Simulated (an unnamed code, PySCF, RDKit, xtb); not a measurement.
# C8H11N: which of the isomers drawn lies lowest?

A sample of isomers of C8H11N is drawn. Aim: find which of them has the lowest free energy at 298.15 K, then its properties. The sample is small against all isomers, and the most stable one of this formula need not be in it.

Plan: many cheap relaxations first (GFN2-xTB), then density-functional screening, relaxation at B3LYP/def2-SVP, vibrations (at GFN2-xTB) and a final energy. The numbers are computed, not measured.

## 1. Possible bonding patterns

Isomers were taken from a list of plausible structures; this is a sample, not all of them. That gives 14 candidates.

```
label                                        SMILES     spin
 c077               [H]/N=C/C1=C[C@H]2C[C@@H](C1)C2  singlet
 c092                      C=C1C[C@]12C[C@H](C=N)C2  singlet
 c096                            C[C@@H]1CCn2cccc21  singlet
 c166                             C#C[C@H](C#CCC)NC  singlet
 c185                C#C[C@@]1(N)CC[C@@H]2C[C@@H]21  singlet
 c308                      CN[C@@]12C=CC[C@@H]1C=C2  singlet
 c396  N[C@@]12[C@@H]3[C@@H]4CC[C@H]1[C@H]2[C@@H]43  singlet
 c424                              C=C/N=C1/C=CCCC1  singlet
 c433                                 CN(C)c1ccccc1  singlet
 c497                      CN[C@]12C=C[C@H](C=C1)C2  singlet
 c752                        C#C[C@@H]1CC=N[C@H]1CC  singlet
 c841                                   CCNc1ccccc1  singlet
 c858                                 Cn1cccc1C1CC1  singlet
 c944                         C/C=C1\CC[C@H](C#N)C1  singlet
```

Candidates are built by distance geometry, with a force field where one applies, in up to four conformers (letters a to d).

## 2. First filter: tight binding

All 30 starts are relaxed the same way. One of them, c944b (taken from a list of plausible isomers, embedded by distance geometry and MMFF94), in full:

start.xyz

```xyz
20
c944b
C      0.197421     0.935666    -1.510985
C     -0.612819    -0.112006    -0.825404
C     -0.152142    -0.960115     0.076486
C      1.225117    -1.018655     0.693899
C      1.168257    -2.299559     1.552136
C     -0.275206    -2.378004     2.013732
C     -0.648751    -3.717081     2.461339
C     -1.071588    -1.984090     0.762423
N     -0.928134    -4.763003     2.855879
H     -0.225440     1.932863    -1.349092
H      1.256474     0.988323    -1.173298
H      0.232704     0.736419    -2.579516
H     -1.652587    -0.158633    -1.136184
H      1.962827    -1.088642    -0.085570
H      1.391879    -0.155532     1.329805
H      1.887115    -2.227641     2.423170
H      1.467129    -3.181274     0.907067
H     -0.424626    -1.660239     2.822477
H     -2.037821    -1.600275     1.028414
H     -1.232199    -2.835243     0.100996
```

On the command line:

```
$ xtb start.xyz --gfn 2 --opt
```

What it wrote, shortened:

```text
* xtb version 6.7.1
[...]
          :  # basis functions                  47          :
[...]
          :  # electrons                        48          :
[...]
          :  Hamiltonian                  GFN2-xTB          :
[...]
          :  net charge                          0          :
          :  unpaired electrons                  0          :
[...]
   *** convergence criteria satisfied after 10 iterations ***
[...]
   *** GEOMETRY OPTIMIZATION CONVERGED AFTER 8 ITERATIONS ***
[...]
   *** convergence criteria satisfied after 3 iterations ***
[...]
         ::                     SUMMARY                     ::
         :::::::::::::::::::::::::::::::::::::::::::::::::::::
         :: total energy             -25.615653810923 Eh    ::
         :: gradient norm              0.000403691673 Eh/a0 ::
         :: HOMO-LUMO gap              4.924037028472 eV    ::
         ::.................................................::
         :: SCC energy               -26.066420391808 Eh    ::
         :: -> isotropic ES            0.011117652469 Eh    ::
         :: -> anisotropic ES          0.004779329477 Eh    ::
         :: -> anisotropic XC          0.027944009869 Eh    ::
         :: -> dispersion             -0.014504302245 Eh    ::
         :: repulsion energy           0.450766580885 Eh    ::
         :: add. restraining           0.000000000000 Eh    ::
         :: total charge               0.000000000000 e     ::
         :::::::::::::::::::::::::::::::::::::::::::::::::::::
[...]
        24        2.0000           -0.3872416             -10.5374 (HOMO)
        25                         -0.2062866              -5.6133 (LUMO)
[...]
          | TOTAL ENERGY              -25.615653810923 Eh   |
          | GRADIENT NORM               0.000403691673 Eh/α |
          | HOMO-LUMO GAP               4.924037028472 eV   |
           -------------------------------------------------
[...]
```

## 3. What the search left

30 of the 30 relaxations converged; 2 ended on a minimum already found. 28 distinct structures remain, the lowest 22 here:

```
label  start                                  SMILES after     spin  energy (kcal/mol)
c096a  drawn                            C[C@@H]1CCn2cccc21  singlet                0.0
c841b  drawn                                   CCNc1ccccc1  singlet               16.3
c841a  drawn                                   CCNc1ccccc1  singlet               16.9
c433a  drawn                                 CN(C)c1ccccc1  singlet               18.0
c858a  drawn                                 Cn1cccc1C1CC1  singlet               22.4
c944b  drawn                         C/C=C1\CC[C@H](C#N)C1  singlet               37.1
c944a  drawn                         C/C=C1\CC[C@H](C#N)C1  singlet               37.2
c424a  drawn                              C=C/N=C1/C=CCCC1  singlet               43.0
c424b  drawn                              C=C/N=C1/C=CCCC1  singlet               43.2
c077a  drawn               [H]/N=C/C1=C[C@H]2C[C@@H](C1)C2  singlet               43.4
c077b  drawn               [H]/N=C/C1=C[C@H]2C[C@@H](C1)C2  singlet               44.7
c497c  drawn                      CN[C@]12C=C[C@H](C=C1)C2  singlet               52.3
c497b  drawn                      CN[C@]12C=C[C@H](C=C1)C2  singlet               53.0
c497a  drawn                      CN[C@]12C=C[C@H](C=C1)C2  singlet               53.5
c752b  drawn                        C#C[C@@H]1CC=N[C@H]1CC  singlet               58.1
c752a  drawn                        C#C[C@@H]1CC=N[C@H]1CC  singlet               58.3
c752d  drawn                        C#C[C@@H]1CC=N[C@H]1CC  singlet               58.9
c752c  drawn                        C#C[C@@H]1CC=N[C@H]1CC  singlet               58.9
c308b  drawn                      CN[C@@]12C=CC[C@@H]1C=C2  singlet               59.3
c396a  drawn  N[C@@]12[C@@H]3[C@@H]4CC[C@H]1[C@H]2[C@@H]43  singlet               60.7
c308c  drawn                      CN[C@@]12C=CC[C@@H]1C=C2  singlet               60.7
c308a  drawn                      CN[C@@]12C=CC[C@@H]1C=C2  singlet               60.8
```

## 4. Second filter: single points

A choice of the minima (the low ones first, few conformers of a pattern, up to a cap) and the lowest that fell apart get a single point at r2SCAN-D4/def2-SVP on the tight-binding geometry, and one at HF/STO-3G for comparison. The lowest singlets are also tried as triplets at the same geometry (label ending in t). Within 60 kcal/mol but not screened, among others: c497a, c752d, c752c. The first, c096a:

input.yaml

```yaml
crystal:
  periodic: [false, false, false]
  atoms:
    - {symbol: C, position_ang: [-0.233438, -0.920879, -2.015740]}
    - {symbol: C, position_ang: [0.751175, -1.312115, -0.911245]}
    - {symbol: C, position_ang: [0.359812, -2.640345, -0.223943]}
    - {symbol: C, position_ang: [-0.456377, -2.238530, 1.018545]}
    - {symbol: C, position_ang: [-0.078338, -0.016417, 2.289294]}
    - {symbol: C, position_ang: [0.566872, 1.127497, 1.892250]}
    - {symbol: C, position_ang: [1.053587, 0.918628, 0.583029]}
    - {symbol: C, position_ang: [0.688391, -0.353166, 0.233364]}
    - {symbol: "N", position_ang: [0.007490, -0.903728, 1.271312]}
    - {symbol: H, position_ang: [-1.245313, -0.868235, -1.620453]}
    - {symbol: H, position_ang: [-0.210067, -1.648101, -2.824595]}
    - {symbol: H, position_ang: [0.026689, 0.055067, -2.418060]}
    - {symbol: H, position_ang: [1.755557, -1.372789, -1.339140]}
    - {symbol: H, position_ang: [-0.205390, -3.292000, -0.887609]}
    - {symbol: H, position_ang: [1.261356, -3.167559, 0.090013]}
    - {symbol: H, position_ang: [-1.533764, -2.237654, 0.809618]}
    - {symbol: H, position_ang: [-0.273166, -2.897857, 1.871023]}
    - {symbol: H, position_ang: [-0.575232, -0.250229, 3.210145]}
    - {symbol: H, position_ang: [0.683738, 2.021012, 2.474182]}
    - {symbol: H, position_ang: [1.605089, 1.620001, -0.011267]}
basis:
  gaussian:
    orbitals: def2-SVP
hamiltonian:
  xc: r2scan
  dispersion: d4
scf:
  lower_state_search: off
```

On the command line:

```
$ dft run input.yaml --threads 4 --pin off --max-ram 8700MiB --events-out events.jsonl --progress --plain --runs-dir runs
```

What it wrote, shortened:

```text
Warning: RAYON_NUM_THREADS=4 ignored (pool sized by the plan → 4); use --threads N
Functional definition: r2SCAN
  name "r2SCAN"
[...]
2074 factors; their error is unknown
[...]
mean field -9952.02363851 eV, -365.7301229913 hartree, gradient 4.7e-6 eV, S^2 0.000000; 0 other end points of the search recorded, 0 dependent functions left out
reference -9952.02365107 eV, -365.7301234528 hartree; 33, 33 occupied and 148, 148 virtual orbitals, 2074 factors
Total energy: -9952.17867410 eV, -365.7358204440 hartree
Checks for a lower state left out: stability, starts, cluster_reference, orbital_swaps, neighbouring_geometries, increment
```

Wall time 2.1 s (4 threads of AMD EPYC 7R43 (Zen 3), shared host); peak memory 0.28 GiB.

Relative energies in kcal/mol, each column from its lowest structure that stays in one piece:

```
 label                           SMILES     spin  GFN2-xTB  HF/STO-3G  r2SCAN-D4/def2-SVP
 c841a                      CCNc1ccccc1  singlet      16.9       20.3                 0.0
 c841b                      CCNc1ccccc1  singlet      16.3       20.2                 0.1
 c096a               C[C@@H]1CCn2cccc21  singlet       0.0        0.0                 5.1
 c433a                    CN(C)c1ccccc1  singlet      18.0       26.3                 7.5
 c944b            C/C=C1\CC[C@H](C#N)C1  singlet      37.1       10.4                24.9
 c944a            C/C=C1\CC[C@H](C#N)C1  singlet      37.2       11.0                25.2
 c858a                    Cn1cccc1C1CC1  singlet      22.4       40.3                26.1
 c424a                 C=C/N=C1/C=CCCC1  singlet      43.0       56.3                33.4
 c424b                 C=C/N=C1/C=CCCC1  singlet      43.2       57.1                34.5
 c077a  [H]/N=C/C1=C[C@H]2C[C@@H](C1)C2  singlet      43.4       42.2                39.4
 c077b  [H]/N=C/C1=C[C@H]2C[C@@H](C1)C2  singlet      44.7       43.0                43.5
 c497c         CN[C@]12C=C[C@H](C=C1)C2  singlet      52.3       55.9                57.8
 c497b         CN[C@]12C=C[C@H](C=C1)C2  singlet      53.0       56.4                59.2
 c308b         CN[C@@]12C=CC[C@@H]1C=C2  singlet      59.3       61.2                60.2
 c752a           C#C[C@@H]1CC=N[C@H]1CC  singlet      58.3       55.9                60.7
 c752b           C#C[C@@H]1CC=N[C@H]1CC  singlet      58.1       56.2                60.9
c841at                      CCNc1ccccc1  triplet         –          –                86.1
c096at               C[C@@H]1CCn2cccc21  triplet         –          –               106.0
```


## 5. Refinement at B3LYP/def2-SVP

7 candidates are relaxed at B3LYP/def2-SVP (chosen among the lowest in one piece, one conformer a pattern). The first, c841a:

input.yaml

```yaml
crystal:
  periodic: [false, false, false]
  atoms:
    - {symbol: C, position_ang: [1.125135, -1.733845, -2.550742]}
    - {symbol: C, position_ang: [1.397036, -1.163411, -1.166888]}
    - {symbol: C, position_ang: [0.218487, 0.255026, 0.492753]}
    - {symbol: C, position_ang: [-1.010656, 0.740630, 0.952123]}
    - {symbol: C, position_ang: [-1.102482, 1.410875, 2.153472]}
    - {symbol: C, position_ang: [0.025476, 1.612739, 2.932954]}
    - {symbol: C, position_ang: [1.245550, 1.133034, 2.489737]}
    - {symbol: C, position_ang: [1.348819, 0.460063, 1.287057]}
    - {symbol: N, position_ang: [0.279389, -0.352630, -0.740441]}
    - {symbol: H, position_ang: [0.944341, -0.929212, -3.259638]}
    - {symbol: H, position_ang: [0.252852, -2.384945, -2.532879]}
    - {symbol: H, position_ang: [1.978804, -2.313252, -2.891680]}
    - {symbol: H, position_ang: [1.591227, -1.984755, -0.457722]}
    - {symbol: H, position_ang: [2.290764, -0.531920, -1.204573]}
    - {symbol: H, position_ang: [-0.613543, -0.651861, -1.103388]}
    - {symbol: H, position_ang: [-1.895242, 0.584084, 0.349520]}
    - {symbol: H, position_ang: [-2.063361, 1.774676, 2.488377]}
    - {symbol: H, position_ang: [-0.047001, 2.134971, 3.874777]}
    - {symbol: H, position_ang: [2.132669, 1.281177, 3.089055]}
    - {symbol: H, position_ang: [2.311330, 0.094287, 0.965124]}
basis:
  gaussian: {orbitals: def2-SVP}
hamiltonian: {xc: {name: B3LYP}}
scf: {lower_state_search: off}
relax: {f_tol: 0.006}
```

On the command line:

```
$ dft run input.yaml --threads 4 --pin off --max-ram 8700MiB --events-out events.jsonl --progress --plain --runs-dir runs
```

What it wrote:

```text
Warning: RAYON_NUM_THREADS=4 ignored (pool sized by the plan → 4); use --threads N
The last accepted step is kept in runs//last_step.txt (removed where the run ends without a failure and the disk answers)
Functional definition: B3LYP
  name "B3LYP"
  parameter a0 = 0.2
  parameter ax = 0.72
  parameter ac = 0.81
  exchange = (1 - a0 - ax)*slater_x + ax*b88_x + a0*exact_x
  correlation = (1 - ac)*vwn_rpa_c + ac*lyp_c
these checks for a lower state are left out or cut short: stability, starts, cluster_reference, orbital_swaps, neighbouring_geometries, increment
2109 factors; integrals over basis functions are off by at most 3.1e-4 eV
mean field evaluation 1: about -9945.3130 eV, gradient 7.0e1 eV
mean field evaluation 2: about -9942.5889 eV, gradient 7.9e1 eV
mean field evaluation 4: about -9958.3360 eV, gradient 3.5e0 eV
mean field evaluation 8: about -9958.4228 eV, gradient 8.1e-2 eV
mean field evaluation 16: about -9958.4228 eV, gradient 1.2e-5 eV
mean field -9958.42278308 eV, -365.9652872169 hartree, gradient 6.9e-6 eV, S^2 0.000000; 0 other end points of the search recorded, 0 dependent functions left out
the calculation of the forces begins
reference -9958.42306937 eV, -365.9652977378 hartree; 33, 33 occupied and 148, 148 virtual orbitals, 2109 factors
relax step   1: F+E_penalty+E_count = -9958.42278308 eV  Δ(F+E_penalty+E_count) = +0.000e0 eV  max|allowed force component| = 4.236e-1 eV/Å  Δτ_max = 0.0000 Å  (16 SCF iters, accepted)
these checks for a lower state are left out or cut short: stability, starts, cluster_reference, orbital_swaps, neighbouring_geometries, increment
2109 factors; integrals over basis functions are off by at most 3.3e-4 eV
mean field -9958.48961010 eV, -365.9677430646 hartree, gradient 1.7e-6 eV, S^2 0.000000; 0 other end points of the search recorded, 0 dependent functions left out
the calculation of the forces begins
reference -9958.48989833 eV, -365.9677536568 hartree; 33, 33 occupied and 148, 148 virtual orbitals, 2109 factors
relax step   2: F+E_penalty+E_count = -9958.48961010 eV  Δ(F+E_penalty+E_count) = -6.683e-2 eV  max|allowed force component| = 1.661e-1 eV/Å  Δτ_max = 0.0405 Å  (20 SCF iters, accepted)
these checks for a lower state are left out or cut short: stability, starts, cluster_reference, orbital_swaps, neighbouring_geometries, increment
2109 factors; integrals over basis functions are off by at most 3.3e-4 eV
mean field evaluation 32: about -9958.4949 eV, gradient 1.7e-6 eV
mean field -9958.49486790 eV, -365.9679362851 hartree, gradient 1.7e-6 eV, S^2 0.000000; 0 other end points of the search recorded, 0 dependent functions left out
the calculation of the forces begins
reference -9958.49515645 eV, -365.9679468892 hartree; 33, 33 occupied and 148, 148 virtual orbitals, 2109 factors
relax step   3: F+E_penalty+E_count = -9958.49486790 eV  Δ(F+E_penalty+E_count) = -5.258e-3 eV  max|allowed force component| = 1.002e-1 eV/Å  Δτ_max = 0.0191 Å  (20 SCF iters, accepted)
[... 5 lines left out ...]
relax step   4: F+E_penalty+E_count = -9958.49525931 eV  Δ(F+E_penalty+E_count) = -3.914e-4 eV  max|allowed force component| = 7.536e-2 eV/Å  Δτ_max = 0.0228 Å  (20 SCF iters, accepted)
[... 5 lines left out ...]
relax step   5: F+E_penalty+E_count = -9958.49578124 eV  Δ(F+E_penalty+E_count) = -5.219e-4 eV  max|allowed force component| = 4.495e-2 eV/Å  Δτ_max = 0.0151 Å  (20 SCF iters, accepted)
[... 5 lines left out ...]
relax step   6: F+E_penalty+E_count = -9958.49590526 eV  Δ(F+E_penalty+E_count) = -1.240e-4 eV  max|allowed force component| = 6.312e-2 eV/Å  Δτ_max = 0.0178 Å  (21 SCF iters, accepted)
[... 5 lines left out ...]
relax step   7: F+E_penalty+E_count = -9958.49616126 eV  Δ(F+E_penalty+E_count) = -2.560e-4 eV  max|allowed force component| = 1.970e-2 eV/Å  Δτ_max = 0.0074 Å  (14 SCF iters, accepted)
these checks for a lower state are left out or cut short: stability, starts, cluster_reference, orbital_swaps, neighbouring_geometries, increment
2109 factors; integrals over basis functions are off by at most 3.3e-4 eV
mean field evaluation 64: about -9958.4962 eV, gradient 3.4e-4 eV
mean field -9958.49621134 eV, -365.9679856557 hartree, gradient 2.6e-6 eV, S^2 0.000000; 0 other end points of the search recorded, 0 dependent functions left out
the calculation of the forces begins
reference -9958.49649942 eV, -365.9679962423 hartree; 33, 33 occupied and 148, 148 virtual orbitals, 2109 factors
relax step   8: F+E_penalty+E_count = -9958.49621134 eV  Δ(F+E_penalty+E_count) = -5.008e-5 eV  max|allowed force component| = 5.480e-3 eV/Å  Δτ_max = 0.0070 Å  (13 SCF iters, accepted)
Total energy: -9958.49649942 eV, -365.9679962423 hartree
Atom 0 at     1.143341    -1.747634    -2.568534 Å, force     0.000862     0.000220     0.003333 eV/Å
Atom 1 at     1.398962    -1.150399    -1.189305 Å, force    -0.001215    -0.003982    -0.005480 eV/Å
Atom 2 at     0.197552     0.249708     0.490815 Å, force     0.000015     0.004117     0.000923 eV/Å
Atom 3 at    -1.033786     0.766853     0.956939 Å, force    -0.000295    -0.001771     0.000903 eV/Å
Atom 4 at    -1.112509     1.443810     2.170577 Å, force     0.000319     0.000554    -0.001421 eV/Å
Atom 5 at     0.027857     1.631901     2.962182 Å, force     0.000129    -0.001752     0.001512 eV/Å
Atom 6 at     1.247178     1.121963     2.511629 Å, force    -0.000177     0.002106    -0.000577 eV/Å
Atom 7 at     1.341141     0.435602     1.297630 Å, force     0.000966    -0.002972    -0.000320 eV/Å
Atom 8 at     0.252467    -0.394255    -0.732797 Å, force    -0.002922     0.003143     0.001245 eV/Å
Atom 9 at     0.922584    -0.959101    -3.305528 Å, force     0.000190     0.001416     0.001726 eV/Å
Atom 10 at     0.289288    -2.445993    -2.549043 Å, force     0.000490    -0.001742     0.001136 eV/Å
Atom 11 at     2.022294    -2.309843    -2.917818 Å, force     0.000549    -0.000422    -0.002296 eV/Å
Atom 12 at     1.668448    -1.957801    -0.475200 Å, force     0.001291    -0.000963     0.000533 eV/Å
Atom 13 at     2.278202    -0.483394    -1.240105 Å, force    -0.001323     0.002197     0.000371 eV/Å
Atom 14 at    -0.642464    -0.692674    -1.102842 Å, force     0.001461     0.000619    -0.001510 eV/Å
Atom 15 at    -1.932574     0.633332     0.346799 Å, force    -0.000231    -0.000727     0.000446 eV/Å
Atom 16 at    -2.079648     1.830904     2.503544 Å, force     0.000011     0.001023    -0.001137 eV/Å
Atom 17 at    -0.036631     2.164184     3.913715 Å, force    -0.000083    -0.000120     0.000091 eV/Å
Atom 18 at     2.149479     1.253090     3.115741 Å, force     0.000219     0.000137    -0.000632 eV/Å
Atom 19 at     2.308413     0.045478     0.978597 Å, force    -0.000257    -0.001081     0.001155 eV/Å
Dipole moment:    -0.003694    -0.283509    -0.325729 e Å
Checks for a lower state left out: stability, starts, cluster_reference, orbital_swaps, neighbouring_geometries, increment
```

It took 24 s on 4 threads of AMD EPYC 7R43 (Zen 3), shared host; peak memory 0.59 GiB.

Energy change by step (eV): 0.0000, -0.0668, -0.0721, -0.0725, -0.0730, -0.0731, -0.0734, -0.0734.

After the run. Some bond lengths: C1–C2 1.525 Å, C3–C4 1.415 Å, C4–C5 1.392 Å, C5–C6 1.401 Å, C6–C7 1.396 Å, C3–C8 1.412 Å, C7–C8 1.398 Å, C2–N9 1.447 Å, C3–N9 1.384 Å, C1–H10 1.102 Å, C1–H11 1.103 Å, C1–H12 1.100 Å, C2–H13 1.111 Å, C2–H14 1.105 Å, N9–H15 1.013 Å, C4–H16 1.094 Å. Some angles: C1–C2–N9 110.9°, C3–C4–C5 121.0°, C4–C3–C8 117.9°, C4–C3–N9 119.7°, C8–C3–N9 122.3°, C4–C5–C6 120.8°, C5–C6–C7 118.7°, C6–C7–C8 121.2°, C3–C8–C7 120.4°, C2–N9–C3 123.6°.

[end of part 1 of 3]
